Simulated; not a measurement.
# Na4Er: from a guess to a relaxed structure

Where does this trial cell of Na4Er go when cell and atoms are let free?

Computed with an electronic-structure code (DFT PBE, scalar-relativistic, plane waves, PAW; 4f electrons in the core of a trivalent norm-conserving potential, unless a step's input says otherwise).

## 1. The system as given

Symmetry: Pm-3m, No. 221, cubic system. The conventional cell has a = 4.631 Å, b = 4.631 Å, c = 4.631 Å, α = 90.00°, β = 90.00°, γ = 90.00°. Around Na (site symmetry m-3m) lie 6 Na at 2.32 Å. Na (site symmetry 4/mmm) is surrounded by 2 Na at 2.32 Å. Around Er (site symmetry m-3m) lie 12 Na at 3.27 Å.

As a file:

```
Na Er
1.0
     4.63113    0.00000    0.00000
     0.00000    4.63113    0.00000
     0.00000    0.00000    4.63113
Na Er
4 1
Direct
  0.50000 0.50000 0.50000
  0.00000 0.50000 0.50000
  0.50000 0.00000 0.50000
  0.50000 0.50000 0.00000
  0.00000 0.00000 0.00000
```

Recipe of the guess: species swapped into a database cell of Mn4N (Pm-3m, No. 221). The dimensions are guesses.

## 2. A first look at the guess

input.yaml reads:

```yaml
crystal:
  lattice:
    - [4.63113468, 0.0, 0.0]
    - [0.0, 4.63113468, 0.0]
    - [0.0, 0.0, 4.63113468]
  atoms:
    - { symbol: Na, position: [0.5, 0.5, 0.5] }
    - { symbol: Na, position: [0.0, 0.5, 0.5] }
    - { symbol: Na, position: [0.5, 0.0, 0.5] }
    - { symbol: Na, position: [0.5, 0.5, 0.0] }
    - { symbol: Er, position: [0.0, 0.0, 0.0] }
basis:
  ecutwfc: 770
kpoints:
  mp_grid: { grid: [4, 4, 4] }
hamiltonian:
  xc: pbe
  pseudopotentials:
    kind: paw
    paw: { Er: "pseudopotentials/pbe/nc/lanthanide_3plus/Er.nc.paw" }
scf:
  occupations: { method: gaussian, width: 0.1 }
  lower_state_search: "off"
output:
  forces: true
  stress: true
  eigenvalues: true
```

On the command line:

```sh
$ dft run input.yaml --threads 1 --pin off --max-ram 2560MiB --backend cpu --events-out ev --progress --plain --runs-dir out
```

Standard output (excerpt; [...] marks lines left out):

```text
[...]
SCF converged after 8 iterations
Free energy (F): -7168.437013 eV
[...]
E sigma→0 (E₀):  -7168.431025 eV
Entropy (-TS):   -0.011976 eV (-2.395 meV/atom)
Fermi energy:    7.840455 eV
[...]
--- Forces (eV/Å), atoms counted from 1 ---
  atom   1  Na     0.00000000    -0.00000000     0.00000000
  atom   2  Na     0.00000000     0.00000000     0.00000000
  atom   3  Na    -0.00000000    -0.00000000    -0.00000000
  atom   4  Na     0.00000000    -0.00000000     0.00000000
  atom   5  Er    -0.00000000    -0.00000000    -0.00000000
[...]
--- Stress (GPa, compression-positive) ---
       18.943942      -0.000000       0.000000
        0.000000      18.943942       0.000000
        0.000000       0.000000      18.943942
  P = ⅓ Tr σ = 18.9439 GPa (189.439 kbar)
--- Band table (eV; the first three rows and the last of 10) ---
[...]
```

It took 7.2 s on 1 thread of Intel Xeon at 2.50GHz (Skylake/Cascade Lake), shared host; peak memory 0.41 GiB.

Read-out: pressure 18.9 GPa, largest force 0.00 eV/Å, gap on this mesh none (metal). A guess like this is first relaxed loosely on the coarse mesh.

## 3. Rough relaxation on the coarse mesh

input.yaml, as its differences from that of step 2:

```diff
@@ -27 +27,6 @@
   eigenvalues: true
+relax:
+  adjacent_minimum: "off"
+  f_tol: 0.04
+  max_steps: 70
+  cell: { stress_tol: 0.4 }
```

On the command line:

```sh
$ dft run input.yaml --threads 1 --pin off --max-ram 2560MiB --backend cpu --events-out ev --progress --plain --runs-dir out
```

Standard output:

```text
Warning: RAYON_NUM_THREADS=1 ignored (pool sized by the plan → 1); use --threads N
Er: read from a norm-conserving record beside PAW files; such a site has no one-centre terms, and under a hybrid no exact exchange with its core (scaled_semilocal), whatever hamiltonian.pseudopotentials.frozen_core_exchange says
Engine: dft, x86_64-unknown-linux-gnu
Pseudopotentials: kind: paw
Pseudopotential: Na, paw, valence charge 9, recommended cutoff 420 eV (normal), Na.paw
Pseudopotential: Er, nc, valence charge 11, recommended cutoff 761.918815 eV (normal), <dir>
Functional definition: PBE
  parameter kappa = 0.804
  parameter beta = 0.06672455060314922
  exchange = pbe_x(kappa = kappa, mu = beta*pi^2/3)
  correlation = pbe_c(beta = beta)
Crystal: 5 atoms, lattice volume = 99.326 Å³
Basis set: ecut = 770 eV, 4801 PW (Γ), exchange–correlation on 90×90×90 points (8 copies of the dense FFT grid, shifted against one another)
Bands: 29, of which v1, the nominal top of the filled ones, is band 24 counted from 1 (23 counted from 0)
Symmetry: 48 space group operations
Space group: Pm-3m (ITA 221), of the structure as read, at distance tolerance 4.6e-5 Å
k-points: 10 of 64
Non-local potential: Na, projectors of the file, l = 0: 3, l = 1: 2, l = 2: 1
Non-local potential: Er, projectors of the file, l = 0: 2, l = 1: 2, l = 2: 2, l = 3: 1
PAW form: soft (Blöchl's): semilocal exchange-correlation on the pseudo side does not see the compensation charge
PAW one-centre angular grid: Na, 110 points (default); XC on 64 Gauss nodes
Initial density: superposition of atomic densities (chi_scale 0.1, normalization cell, long waves kept (reshape's long-wave potential 0.00 eV rms))
Initial wavefunctions: pseudopotential atomic-orbital guess
Functional: x = pbe(κ = 0.804, μ = 0.2195149727645171), c = pbe(β = 0.06672455060314922)
SCF iter   1: F=—  HF=-7168.610162 eV  |F-HF|=—  |Δ(HF+E_count)|=         —  Δρ=1.71e-2  dr2=5.91e-1  ethr=3.10e-3  ⟨swp⟩=6.3  Hψ=1157  notcnv=0
preconditioner: auto → Resta (q_TF=auto, 2.408 Å⁻¹)  ε∞=8.2  [insulator: Δε(μ)=0.215 eV  Ē_g=3.669 eV  σ=0.100 eV  W_gap=0.58  n_scr=26 (ndim 8)  ℏωp=9.9 eV  f_vac=0.000  D(μ)=2.67/eV (n_scr^D=18)  ε∞_Penn≈8.2]
SCF iter   2: F=—  HF=-7168.503696 eV  |F-HF|=—  |Δ(HF+E_count)|=   1.06e-1  Δρ=1.07e-2  dr2=2.28e-1  ethr=1.26e-3  ⟨swp⟩=3.0  Hψ=450  notcnv=0  defer=7
SCF iter   3: F=—  HF=-7168.439056 eV  |F-HF|=—  |Δ(HF+E_count)|=   6.46e-2  Δρ=2.16e-3  dr2=6.32e-3  ethr=4.84e-4  ⟨swp⟩=3.0  Hψ=526  notcnv=0  defer=9
SCF iter   4: F=—  HF=-7168.437608 eV  |F-HF|=—  |Δ(HF+E_count)|=   1.45e-3  Δρ=1.07e-3  dr2=9.86e-4  ethr=1.35e-5  ⟨swp⟩=2.0  Hψ=504  notcnv=0  defer=9
SCF iter   5: F=—  HF=-7168.437121 eV  |F-HF|=—  |Δ(HF+E_count)|=   4.87e-4  Δρ=3.33e-4  dr2=1.55e-4  ethr=2.10e-6  ⟨swp⟩=2.0  Hψ=506  notcnv=0  defer=9
SCF iter   6: F=—  HF=-7168.437061 eV  |F-HF|=—  |Δ(HF+E_count)|=   6.00e-5  Δρ=5.05e-5  dr2=3.96e-6  ethr=3.31e-7  ⟨swp⟩=2.1  Hψ=477  notcnv=0  defer=9
SCF iter   7: F=—  HF=-7168.437013 eV  |F-HF|=—  |Δ(HF+E_count)|=   4.83e-5  Δρ=6.98e-6  dr2=8.03e-8  ethr=2.13e-10  ⟨swp⟩=8.6  Hψ=1528  notcnv=0
SCF iter   8: F=-7168.437013 eV  HF=-7168.437013 eV  |F-HF|=1.60e-9  |Δ(HF+E_count)|=   2.31e-8  Δρ=1.72e-6  dr2=3.38e-9  ethr=1.71e-10  ⟨swp⟩=2.7  Hψ=895  notcnv=0
SCF 1 converged in 8 iterations: F = -7168.437013 eV  dr2 = 3.38e-9
relax step   1: F+E_penalty+E_count = -7168.43701282 eV  Δ(F+E_penalty+E_count) = +0.000e0 eV  max|allowed force component| = 4.790e-29 eV/Å  Δτ_max = 0.0000 Å  P = +18.944 GPa  Ω = 99.326 Å³  (8 SCF iters, dr2 threshold 1.00e-7 eV, accepted)
Crystal: 5 atoms, lattice volume = 114.572 Å³
Basis set: ecut = 770 eV, 5497 PW (Γ), exchange–correlation on 90×90×90 points (8 copies of the dense FFT grid, shifted against one another)
Initial density: handed on by an earlier stage of this run
Initial wavefunctions: those handed on with the density
iter 1 solved again at ethr=1.56e-4 eV; its pass at ethr=3.10e-3 eV (dr2=7.35e-2 eV) is discarded
SCF iter   1: F=—  HF=-7169.835109 eV  |F-HF|=—  |Δ(HF+E_count)|=         —  Δρ=3.93e-3  dr2=7.32e-2  ethr=1.56e-4  ⟨swp⟩=1.2  Hψ=1646  notcnv=0
preconditioner: auto → Resta (q_TF=auto, 2.352 Å⁻¹)  ε∞=9.1  [insulator: Δε(μ)=0.132 eV  Ē_g=3.221 eV  σ=0.100 eV  W_gap=0.56  n_scr=26 (ndim 8)  ℏωp=9.2 eV  f_vac=0.000  D(μ)=2.97/eV (n_scr^D=18)  ε∞_Penn≈9.1]
SCF iter   2: F=—  HF=-7169.820365 eV  |F-HF|=—  |Δ(HF+E_count)|=   1.47e-2  Δρ=2.34e-3  dr2=2.31e-2  ethr=1.56e-4  ⟨swp⟩=2.0  Hψ=312  notcnv=0
preconditioner: auto → Kerker (q_TF=auto, 2.352 Å⁻¹)  [metal: Δε(μ)=0.056 eV  Ē_g=3.194 eV  σ=0.100 eV  W_gap=0.31  n_scr=26 (ndim 8)  ℏωp=9.2 eV  f_vac=0.000  D(μ)=3.01/eV (n_scr^D=18)]
SCF iter   3: F=—  HF=-7169.814066 eV  |F-HF|=—  |Δ(HF+E_count)|=   6.30e-3  Δρ=6.17e-4  dr2=7.41e-4  ethr=4.92e-5  ⟨swp⟩=2.0  Hψ=325  notcnv=0
SCF iter   4: F=—  HF=-7169.813882 eV  |F-HF|=—  |Δ(HF+E_count)|=   1.84e-4  Δρ=3.12e-4  dr2=1.35e-4  ethr=1.58e-6  ⟨swp⟩=2.0  Hψ=472  notcnv=0
SCF iter   5: F=—  HF=-7169.813751 eV  |F-HF|=—  |Δ(HF+E_count)|=   1.30e-4  Δρ=4.11e-5  dr2=1.99e-6  ethr=2.86e-7  ⟨swp⟩=2.2  Hψ=445  notcnv=0
SCF iter   6: F=-7169.813751 eV  HF=-7169.813752 eV  |F-HF|=1.74e-7  |Δ(HF+E_count)|=   6.77e-8  Δρ=1.06e-5  dr2=2.67e-7  ethr=1.06e-9  ⟨swp⟩=7.2  Hψ=1328  notcnv=0
SCF 2 converged in 6 iterations: F = -7169.813751 eV  dr2 = 2.67e-7
relax step   2: F+E_penalty+E_count = -7169.81375135 eV  Δ(F+E_penalty+E_count) = -1.377e0 eV  max|allowed force component| = 1.428e-29 eV/Å  Δτ_max = 0.0000 Å  P = +10.771 GPa  Ω = 114.572 Å³  energy of the carried Pulay correction = -2.852e-4 eV  (6 SCF iters, dr2 threshold 5.00e-7 eV, accepted)
Crystal: 5 atoms, lattice volume = 131.303 Å³
Basis set: ecut = 770 eV, 6403 PW (Γ), exchange–correlation on 90×90×90 points (8 copies of the dense FFT grid, shifted against one another)
iter 1 solved again at ethr=7.31e-5 eV; its pass at ethr=3.10e-3 eV (dr2=3.43e-2 eV) is discarded
SCF iter   1: F=—  HF=-7170.660576 eV  |F-HF|=—  |Δ(HF+E_count)|=         —  Δρ=2.72e-3  dr2=3.29e-2  ethr=7.31e-5  ⟨swp⟩=2.1  Hψ=1583  notcnv=0
preconditioner: auto → Kerker (q_TF=auto, 2.299 Å⁻¹)  [metal: Δε(μ)=0.084 eV  Ē_g=2.918 eV  σ=0.100 eV  W_gap=0.44  n_scr=26 (ndim 8)  ℏωp=8.6 eV  f_vac=0.000  D(μ)=3.88/eV (n_scr^D=26)]
SCF iter   2: F=—  HF=-7170.656035 eV  |F-HF|=—  |Δ(HF+E_count)|=   4.54e-3  Δρ=1.84e-3  dr2=1.51e-2  ethr=7.01e-5  ⟨swp⟩=1.6  Hψ=298  notcnv=0
SCF iter   3: F=—  HF=-7170.652301 eV  |F-HF|=—  |Δ(HF+E_count)|=   3.73e-3  Δρ=5.77e-4  dr2=1.02e-3  ethr=3.22e-5  ⟨swp⟩=2.0  Hψ=329  notcnv=0
SCF iter   4: F=—  HF=-7170.651951 eV  |F-HF|=—  |Δ(HF+E_count)|=   3.50e-4  Δρ=2.31e-4  dr2=1.22e-4  ethr=2.18e-6  ⟨swp⟩=2.0  Hψ=510  notcnv=0
SCF iter   5: F=—  HF=-7170.651818 eV  |F-HF|=—  |Δ(HF+E_count)|=   1.33e-4  Δρ=3.89e-5  dr2=2.08e-6  ethr=2.61e-7  ⟨swp⟩=2.0  Hψ=437  notcnv=0
SCF iter   6: F=-7170.651818 eV  HF=-7170.651818 eV  |F-HF|=1.12e-7  |Δ(HF+E_count)|=   4.38e-7  Δρ=1.35e-5  dr2=2.62e-7  ethr=1.06e-9  ⟨swp⟩=6.7  Hψ=1328  notcnv=0
SCF 3 converged in 6 iterations: F = -7170.651818 eV  dr2 = 2.62e-7
relax step   3: F+E_penalty+E_count = -7170.65181785 eV  Δ(F+E_penalty+E_count) = -8.381e-1 eV  max|allowed force component| = 3.555e-29 eV/Å  Δτ_max = 0.0000 Å  P = +5.714 GPa  Ω = 131.303 Å³  energy of the carried Pulay correction = -5.553e-4 eV  (6 SCF iters, dr2 threshold 5.00e-7 eV, accepted)
[... 11 lines left out ...]
relax step   4: F+E_penalty+E_count = -7171.09518035 eV  Δ(F+E_penalty+E_count) = -4.434e-1 eV  max|allowed force component| = 1.877e-29 eV/Å  Δτ_max = 0.0000 Å  P = +2.348 GPa  Ω = 149.589 Å³  energy of the carried Pulay correction = -8.098e-4 eV  (6 SCF iters, dr2 threshold 5.00e-7 eV, accepted)
[... 11 lines left out ...]
relax step   5: F+E_penalty+E_count = -7171.23063731 eV  Δ(F+E_penalty+E_count) = -1.355e-1 eV  max|allowed force component| = 6.920e-29 eV/Å  Δτ_max = 0.0000 Å  P = +0.486 GPa  Ω = 165.635 Å³  energy of the carried Pulay correction = -1.005e-3 eV  (6 SCF iters, dr2 threshold 5.00e-7 eV, accepted)
[... 10 lines left out ...]
relax step   6: F+E_penalty+E_count = -7171.23870540 eV  Δ(F+E_penalty+E_count) = -8.068e-3 eV  max|allowed force component| = 1.335e-29 eV/Å  Δτ_max = 0.0000 Å  P = -0.004 GPa  Ω = 171.165 Å³  energy of the carried Pulay correction = -1.067e-3 eV  (5 SCF iters, dr2 threshold 5.00e-7 eV, accepted)
[... 11 lines left out ...]
relax step   7: F+E_penalty+E_count = -7171.32705127 eV  Δ(F+E_penalty+E_count) = -8.835e-2 eV  max|allowed force component| = 7.836e-30 eV/Å  Δτ_max = 0.0000 Å  P = +0.573 GPa  Ω = 171.165 Å³  stress off target by 5.73e-1 GPa  SCF on the basis re-selected at this cell (its energy is not comparable with the rows above)  (6 SCF iters)
[... 11 lines left out ...]
relax step   8: F+E_penalty+E_count = -7171.34209445 eV  Δ(F+E_penalty+E_count) = -1.504e-2 eV  max|allowed force component| = 9.361e-30 eV/Å  Δτ_max = 0.0000 Å  P = +0.139 GPa  Ω = 178.131 Å³  energy of the carried Pulay correction = -1.032e-4 eV  (5 SCF iters, dr2 threshold 5.00e-7 eV, accepted)
iter 1 solved again at ethr=2.56e-8 eV; its pass at ethr=3.10e-3 eV (dr2=1.20e-5 eV) is discarded
SCF iter   1: F=—  HF=-7171.341857 eV  |F-HF|=—  |Δ(HF+E_count)|=         —  Δρ=8.96e-5  dr2=4.78e-7  ethr=2.56e-8  ⟨swp⟩=4.3  Hψ=2096  notcnv=0
preconditioner: auto → Kerker (q_TF=auto, 2.185 Å⁻¹)  [metal: Δε(μ)=0.057 eV  Ē_g=2.311 eV  σ=0.100 eV  W_gap=0.30  n_scr=26 (ndim 8)  ℏωp=7.4 eV  f_vac=0.000  D(μ)=5.41/eV (n_scr^D=32)]
SCF iter   2: F=—  HF=-7171.342142 eV  |F-HF|=—  |Δ(HF+E_count)|=   2.85e-4  Δρ=4.53e-5  dr2=2.21e-7  ethr=1.02e-9  ⟨swp⟩=2.5  Hψ=529  notcnv=0
SCF iter   3: F=—  HF=-7171.342200 eV  |F-HF|=—  |Δ(HF+E_count)|=   5.78e-5  Δρ=2.93e-6  dr2=2.71e-8  ethr=4.69e-10  ⟨swp⟩=2.0  Hψ=451  notcnv=0
SCF iter   4: F=-7171.342200 eV  HF=-7171.342200 eV  |F-HF|=3.54e-8  |Δ(HF+E_count)|=   7.44e-8  Δρ=1.37e-6  dr2=1.68e-9  ethr=6.81e-12  ⟨swp⟩=3.3  Hψ=1315  notcnv=0
SCF 9 converged in 4 iterations: F = -7171.342200 eV  dr2 = 1.68e-9
relax step   9: F+E_penalty+E_count = -7171.34219963 eV  Δ(F+E_penalty+E_count) = -1.052e-4 eV  max|allowed force component| = 1.189e-29 eV/Å  Δτ_max = 0.0000 Å  P = +0.139 GPa  Ω = 178.131 Å³  stress off target by 1.39e-1 GPa  SCF on the basis re-selected at this cell (its energy is not comparable with the rows above)  (4 SCF iters)
basis re-selected at this cell: Δ(F+E_penalty+E_count) = -1.052e-4 eV, ΔP = +0.000 GPa vs the last step (what re-selecting the basis moved, of the pressure what is left beyond the Pulay correction that the steps carried, after the strain that the cell walked since its last selection, with what the two solves' SCF thresholds leave and, on support functions, any second-order correction that the steps lacked; it is no measure of the basis error at this ecutwfc). This SCF's stress stands 1.39e-1 GPa from its target on what of the cell is left free (relax.cell.stress_tol is 4.00e-1 GPa) and its largest allowed force component is 1.19e-29 eV/Å (relax.f_tol is 4.00e-2 eV/Å): within both
SCF converged after 4 iterations
Free energy (F): -7171.342200 eV
Harris-Foulkes:  -7171.342200 eV  (|F-HF|=3.54e-8)
Internal energy: -7171.315131 eV  (E = F + TS)
E sigma→0 (E₀):  -7171.328665 eV
Entropy (-TS):   -0.027068 eV (-5.414 meV/atom)
Fermi energy:    3.295445 eV
--- Per-component energies (eV) ---
  E_band       = -1143.561933
  E_kinetic    = 777.369535
  E_local      = -6592.073234  (includes V_loc(G=0)·N_el)
  E_nonlocal   = 455.576054
  E_hartree    = 2387.632632
  E_xc         = -463.694220
  E_vxc        = -400.303499  (∫ρ·V_xc dr)
  E_paw        = -1052.633431  (= ΣΔE_a)
  E_vpaw       = -159.394428  (= ΣTr[D̂ρ^β])
  E_aug_tail   = 0.000006  (compensation charges beyond the density's cutoff)
  E_ewald      = -2683.492473
  E_smearing   = -0.027068  (= −TS)
  E_closure    = -0.000000  (closes the sum)
  Σ components = -7171.342200   (vs F -7171.342200, Δ=0.00e0)
--- Forces (eV/Å), atoms counted from 1 ---
  atom   1  Na     0.00000000    -0.00000000     0.00000000
  atom   2  Na     0.00000000    -0.00000000     0.00000000
  atom   3  Na    -0.00000000     0.00000000    -0.00000000
  atom   4  Na     0.00000000    -0.00000000     0.00000000
  atom   5  Er     0.00000000     0.00000000    -0.00000000
  max |Σ_I F_I| component: 2.47e-29 eV/Å
--- Stress (GPa, compression-positive) ---
        0.138680      -0.000000       0.000000
       -0.000000       0.138680      -0.000000
        0.000000      -0.000000       0.138680
  P = ⅓ Tr σ = 0.1387 GPa (1.387 kbar)
--- Band table (eV; the first three rows and the last of 10) ---
  k-point 0: bands = ["-50.3274", "-49.8497", "-49.4704", "-49.4702", "-49.4702", "-23.5226", "-23.5226", "-23.5226", "-22.2783", "-22.2783", "-22.2783", "-21.4444", "-21.4444", "-21.4444", "-21.3643", "-21.3643", "-21.3643", "-21.3632", "-21.3632", "-21.3632", "-0.5910", "3.2313", "3.2313", "4.1666", "4.1666", "4.1666", "4.2609", "4.3094", "4.3094"]
  k-point 1: bands = ["-50.3274", "-49.8497", "-49.4704", "-49.4703", "-49.4702", "-23.5230", "-23.5226", "-23.5226", "-22.2781", "-22.2781", "-22.2693", "-21.4544", "-21.4443", "-21.4443", "-21.3645", "-21.3642", "-21.3642", "-21.3634", "-21.3634", "-21.3632", "-0.2692", "2.1643", "3.3477", "3.7936", "3.7936", "3.9229", "4.3519", "4.8735", "4.8735"]
  k-point 2: bands = ["-50.3273", "-49.8496", "-49.4704", "-49.4704", "-49.4702", "-23.5233", "-23.5225", "-23.5225", "-22.2780", "-22.2780", "-22.2600", "-21.4646", "-21.4443", "-21.4443", "-21.3647", "-21.3641", "-21.3641", "-21.3638", "-21.3638", "-21.3633", "0.4937", "0.9003", "3.4830", "3.6341", "3.6341", "4.3964", "4.4845", "5.3831", "5.3831"]
  k-point 9: bands = ["-50.3270", "-49.8496", "-49.4704", "-49.4704", "-49.4704", "-23.5233", "-23.5233", "-23.5233", "-22.2595", "-22.2595", "-22.2595", "-21.4761", "-21.4588", "-21.4588", "-21.3696", "-21.3696", "-21.3696", "-21.3587", "-21.3587", "-21.3587", "2.5253", "2.5983", "2.5983", "2.5983", "2.9450", "3.3419", "3.3419", "3.3419", "4.7805"]
--- Relaxed structure (7 steps of the walk, 7 accepted, 2 SCFs on fresh bases) ---
  F+E_penalty+E_count = -7171.34219963 eV   max|allowed force component| = 1.189e-29 eV/Å   (the final SCF, on the basis selected at the relaxed cell)
  cell:  # Å, volume = 178.1306 Å³
    - [5.626601604343938, -1.0261595484938243e-33, 2.5679065925163143e-34]
    - [1.0030885127014563e-36, 5.626601604343938, 0.0]
    - [-1.2839532962581573e-33, 0.0, 5.626601604343938]
  atoms:
    - { symbol: Na, position: [0.5, 0.5, 0.5] }
    - { symbol: Na, position: [-5.804791698064432e-36, 0.5, 0.5] }
    - { symbol: Na, position: [0.5, 2.1551372159658968e-36, 0.5] }
    - { symbol: Na, position: [0.5, 0.5, 7.580884680397787e-37] }
    - { symbol: Er, position: [1.834574092536507e-35, -3.070258295054786e-36, -1.407878583400574e-36] }
```

Wall time 90 s (1 thread of Intel Xeon at 2.50GHz (Skylake/Cascade Lake), shared host); peak memory 0.54 GiB.

The steps of the relaxation:

```
step  E - E(step 1) (eV/cell)  largest force component (eV/Å)  pressure (GPa)  volume (Å³)
   1                   0.0000                          0.0000           18.94        99.33
   2                  -1.3767                          0.0000           10.77       114.57
   3                  -2.2148                          0.0000            5.71       131.30
   4                  -2.6582                          0.0000            2.35       149.59
   5                  -2.7936                          0.0000            0.49       165.64
   6                  -2.8017                          0.0000            0.00       171.16
   7                  -2.8900                          0.0000            0.57       171.16
   8                  -2.9051                          0.0000            0.14       178.13
   9                  -2.9052                          0.0000            0.14       178.13
```

Step 1 is the start. Steps 7, 9 each repeat the geometry before them on a plane-wave basis chosen anew, so the energy can jump there without any move.

|  | before | after | change |
| --- | --- | --- | --- |
| a (Å) | 4.631 | 5.627 | +21.5 % |
| b (Å) | 4.631 | 5.627 | +21.5 % |
| c (Å) | 4.631 | 5.627 | +21.5 % |
| volume (Å³/atom) | 19.87 | 35.63 | +79.3 % |
| shortest distance (Å) | 2.316 | 2.813 | +21.5 % |
| space group (0.01 Å) | Pm-3m | Pm-3m | same |

Forces and stress were held to the start's 48 operations: a distortion of lower symmetry was not tested.

[end of part 1 of 2]
